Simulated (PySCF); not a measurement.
# C6H6CuN4: ligand-field states

What do calculations give for the ligand-field states of C6H6CuN4 (`CC#[N]->[Cu]([C]#N)([C]#N)<-[N]#CC`)?

Programs: PySCF 2.14.0, with routines of our own; each step states its level. All values are computed. Atoms count from 0.

## Step 1: The system as given

17 atoms, charge 0, states of the metal's open shell are computed; geometry from: GFN2-xTB, shaken.

## Step 2: Relaxing the molecule at B3LYP-D3(BJ)/def2-SVP

Job settings and geometry (Å):

```
{"job": {"xc": "B3LYP", "basis": "def2-SVP", "d3": "d3bj", "grid": 1, "maxiter": 40, "kind": "geom"}, "charge": 0, "metal": "Cu", "open_shell": "d9"}
Cu     0.554790     0.534920    -0.107310
C      2.398070     0.203060    -0.311230
N      3.485580    -0.165450    -0.401690
C      0.478520     2.433050    -0.185450
N      0.257790     3.535340    -0.217910
N     -1.450780     0.506750     0.040640
C     -2.335290     1.289380     0.037000
C     -3.311830     2.304780     0.085570
H     -2.810140     3.293890     0.032800
H     -3.924950     2.233110     0.982480
H     -3.966710     2.222910    -0.813330
N      0.346950    -1.507670     0.107280
C      1.097700    -2.393230     0.120140
C      2.080320    -3.437250     0.129150
H      3.038230    -2.973590    -0.020860
H      1.850940    -4.139940    -0.666040
H      2.074830    -3.923250     1.099860
```

Command:

```bash
> OMP_NUM_THREADS=1 python lf_run.py task.json out
```

This one command runs all jobs of the session in turn.

Output:

```text
step   0  E = -2091.20676130  max force = 0.107537
step   1  E = -2091.21840767  max force = 0.016015
step   2  E = -2091.21797835  max force = 0.023777
step   3  E = -2091.22077125  max force = 0.013027
step   4  E = -2091.22224588  max force = 0.002870
step   5  E = -2091.22245815  max force = 0.001844
step   6  E = -2091.22254130  max force = 0.000975
step   7  E = -2091.22255813  max force = 0.000732
step   8  E = -2091.22257253  max force = 0.000465
step   9  E = -2091.22258390  max force = 0.000319
optimisation converged
```

Run time: 17 min. Hardware: 1 thread of AMD EPYC, shared host; peak memory 0.89 GiB.

Step by step: (the energy doesn't fall at every step)

| step | energy from step 0 (eV) | largest force component (eV/Å) |
| --- | --- | --- |
| 0 | 0.0000 | 5.5298 |
| 1 | -0.3169 | 0.8235 |
| 2 | -0.3052 | 1.2227 |
| 3 | -0.3812 | 0.6699 |
| 4 | -0.4214 | 0.1476 |
| 5 | -0.4271 | 0.0948 |
| 6 | -0.4294 | 0.0501 |
| 7 | -0.4299 | 0.0376 |
| 8 | -0.4302 | 0.0239 |
| 9 | -0.4306 | 0.0164 |

Distances of close pairs at the start and the end, largest changes first:

| bond | before (Å) | after (Å) | change (Å) |
| --- | --- | --- | --- |
| Cu0–N5 | 2.011 | 2.116 | +0.104 |
| Cu0–C1 | 1.884 | 1.961 | +0.077 |
| Cu0–C3 | 1.901 | 1.964 | +0.063 |
| Cu0–N11 | 2.064 | 2.126 | +0.062 |
| C3–N4 | 1.125 | 1.166 | +0.042 |
| C6–C7 | 1.410 | 1.448 | +0.039 |
| C13–H14 | 1.075 | 1.107 | +0.032 |
| N5–C6 | 1.181 | 1.157 | -0.024 |

The final coordinates are the input of the step that follows.

| at the end point | value |
| --- | --- |
| point group (found at 0.08 Å tolerance) | C2 |
| rotational constants (GHz, main isotopes) | 1.741, 0.509, 0.396 |
| dipole moment (D) | 8.70 |
| ⟨S²⟩ | 0.755 |

## Step 3: Ligand-field states: state-averaged CASSCF

Job settings and geometry (Å):

```
{"job": {"kind": "lf", "basis": {"metal": "x2c-TZVPall", "ligand": "x2c-SVPall"}, "nevpt": true, "tol": 5}, "charge": 0, "metal": "Cu", "open_shell": "d9"}
Cu     0.000000     0.000000     0.000000
C      1.953690    -0.157352    -0.054117
N      3.071202    -0.490556    -0.063681
C     -0.157992     1.956414     0.064117
N     -0.497810     3.071559     0.093999
N     -2.114680     0.020071    -0.058390
C     -2.922713     0.848626    -0.053571
C     -3.762393     2.028713    -0.038848
H     -3.062338     2.883608     0.027204
H     -4.434514     2.024625     0.831281
H     -4.353320     2.101839    -0.963265
N      0.019745    -2.124931     0.069417
C      0.859426    -2.921560     0.084894
C      2.043958    -3.755443     0.095735
H      2.897467    -3.052578     0.043702
H      2.058819    -4.428906    -0.773329
H      2.100458    -4.344449     1.022619
```

Level: state-averaged CASSCF of the metal d shell, SC-NEVPT2 on the averaged canonical orbitals, state-interaction spin-orbit coupling.

Output:

```text
basis functions 218, electrons 99, active (9e, 5o)
stage 1: DIIS on the effective Fock matrix, level shift 0.30
cycle   1  E = -2100.8509401139  dE = -2.101e+03  max|g| = 7.216e-01
cycle   2  E = -2101.2566815925  dE = -4.057e-01  max|g| = 5.425e-01
cycle   3  E = -2101.3893431594  dE = -1.327e-01  max|g| = 4.862e-01
cycle   4  E = -2101.4039972935  dE = -1.465e-02  max|g| = 9.522e-02
cycle   5  E = -2101.4478611395  dE = -4.386e-02  max|g| = 4.237e-02
cycle   6  E = -2101.4314039262  dE =  1.646e-02  max|g| = 4.565e-02
cycle   7  E = -2101.4044644060  dE =  2.694e-02  max|g| = 6.113e-02
cycle   8  E = -2101.3898056369  dE =  1.466e-02  max|g| = 5.711e-02
cycle   9  E = -2101.3801023219  dE =  9.703e-03  max|g| = 7.085e-02
cycle  10  E = -2101.3717438982  dE =  8.358e-03  max|g| = 8.946e-02
cycle  11  E = -2101.3435819104  dE =  2.816e-02  max|g| = 1.256e-01
cycle  12  E = -2101.3107171182  dE =  3.286e-02  max|g| = 1.793e-01
cycle  13  E = -2101.2806000784  dE =  3.012e-02  max|g| = 2.236e-01
cycle  14  E = -2101.2723798000  dE =  8.220e-03  max|g| = 2.314e-01
cycle  15  E = -2101.2781744077  dE = -5.795e-03  max|g| = 2.346e-01
stage 2: quasi-Newton rotations from the point of smallest gradient
cycle  17  E = -2101.4730208526  dE = -2.516e-02  max|g| = 2.468e-02
cycle  18  E = -2101.4769587677  dE = -3.938e-03  max|g| = 4.445e-02
cycle  19  E = -2101.4792199378  dE = -2.261e-03  max|g| = 2.447e-02
cycle  20  E = -2101.4793659837  dE = -1.460e-04  max|g| = 8.949e-03
cycle  21  E = -2101.4794085149  dE = -4.253e-05  max|g| = 1.095e-03
cycle  22  E = -2101.4794105443  dE = -2.029e-06  max|g| = 5.366e-04
cycle  23  E = -2101.4794114147  dE = -8.704e-07  max|g| = 2.807e-04
cycle  24  E = -2101.4794116850  dE = -2.703e-07  max|g| = 8.836e-05
cycle  25  E = -2101.4794117120  dE = -2.700e-08  max|g| = 4.375e-05
cycle  26  E = -2101.4794117190  dE = -7.045e-09  max|g| = 2.223e-05
cycle  27  E = -2101.4794117209  dE = -1.831e-09  max|g| = 6.368e-06
converged average energy = -2101.4794117209

 mult deg   label        CASSCF/cm-1   NEVPT2/cm-1
   2   1   2D                  0.0           0.0
   2   1   2D              10203.3       16006.4
   2   1   2D              12272.1       18031.4
   2   1   2D              12267.8       18168.7
   2   1   2D              12357.5       18229.3

spin-orbit levels / cm-1
      0.00  x2  2D 1.00
  15921.32  x2  2D 0.91 2D 0.04 2D 0.03
  17365.62  x2  2D 0.57 2D 0.27 2D 0.16
  18039.46  x2  2D 0.47 2D 0.37 2D 0.08
  19389.12  x2  2D 0.34 2D 0.33 2D 0.33
```

Run time: 65 s. Hardware: 1 thread of AMD EPYC, shared host; peak memory 0.67 GiB.

From this job:

| quantity | value |
| --- | --- |
| spin-orbit constant ζ | 798 cm⁻¹ |

Powder susceptibility:

| T (K) | χT (cm³ K/mol) | μ(eff) |
| --- | --- | --- |
| 2 | 0.441 | 1.88 |
| 5 | 0.441 | 1.88 |
| 10 | 0.441 | 1.88 |
| 20 | 0.442 | 1.88 |
| 30 | 0.442 | 1.88 |
| 50 | 0.443 | 1.88 |
| 75 | 0.444 | 1.89 |
| 100 | 0.446 | 1.89 |
| 150 | 0.448 | 1.89 |
| 200 | 0.451 | 1.90 |
| 250 | 0.453 | 1.90 |
| 300 | 0.456 | 1.91 |

## Step 4: Summary of results

| quantity | value |
| --- | --- |
| point group | C2 |
| rotational constants (main isotopes) | 1.74, 0.51, 0.40 GHz |
| spin-orbit constant ζ (step 3, state-averaged CASSCF) | 798 cm⁻¹ |
| ground multiplicity, μ(eff) at 300 K (step 3, 4 donors at 1.96 to 2.13 Å) | 2, 1.91 μB |

In words: Over 9 steps the energy fell by 0.431 eV; of the close pairs, Cu0–N5 changed most, 2.011 to 2.116 Å. In step 3, χT goes from 0.44 at 2 K to 0.46 cm³ K/mol at 300 K: nearly flat, so one level governs the whole range.
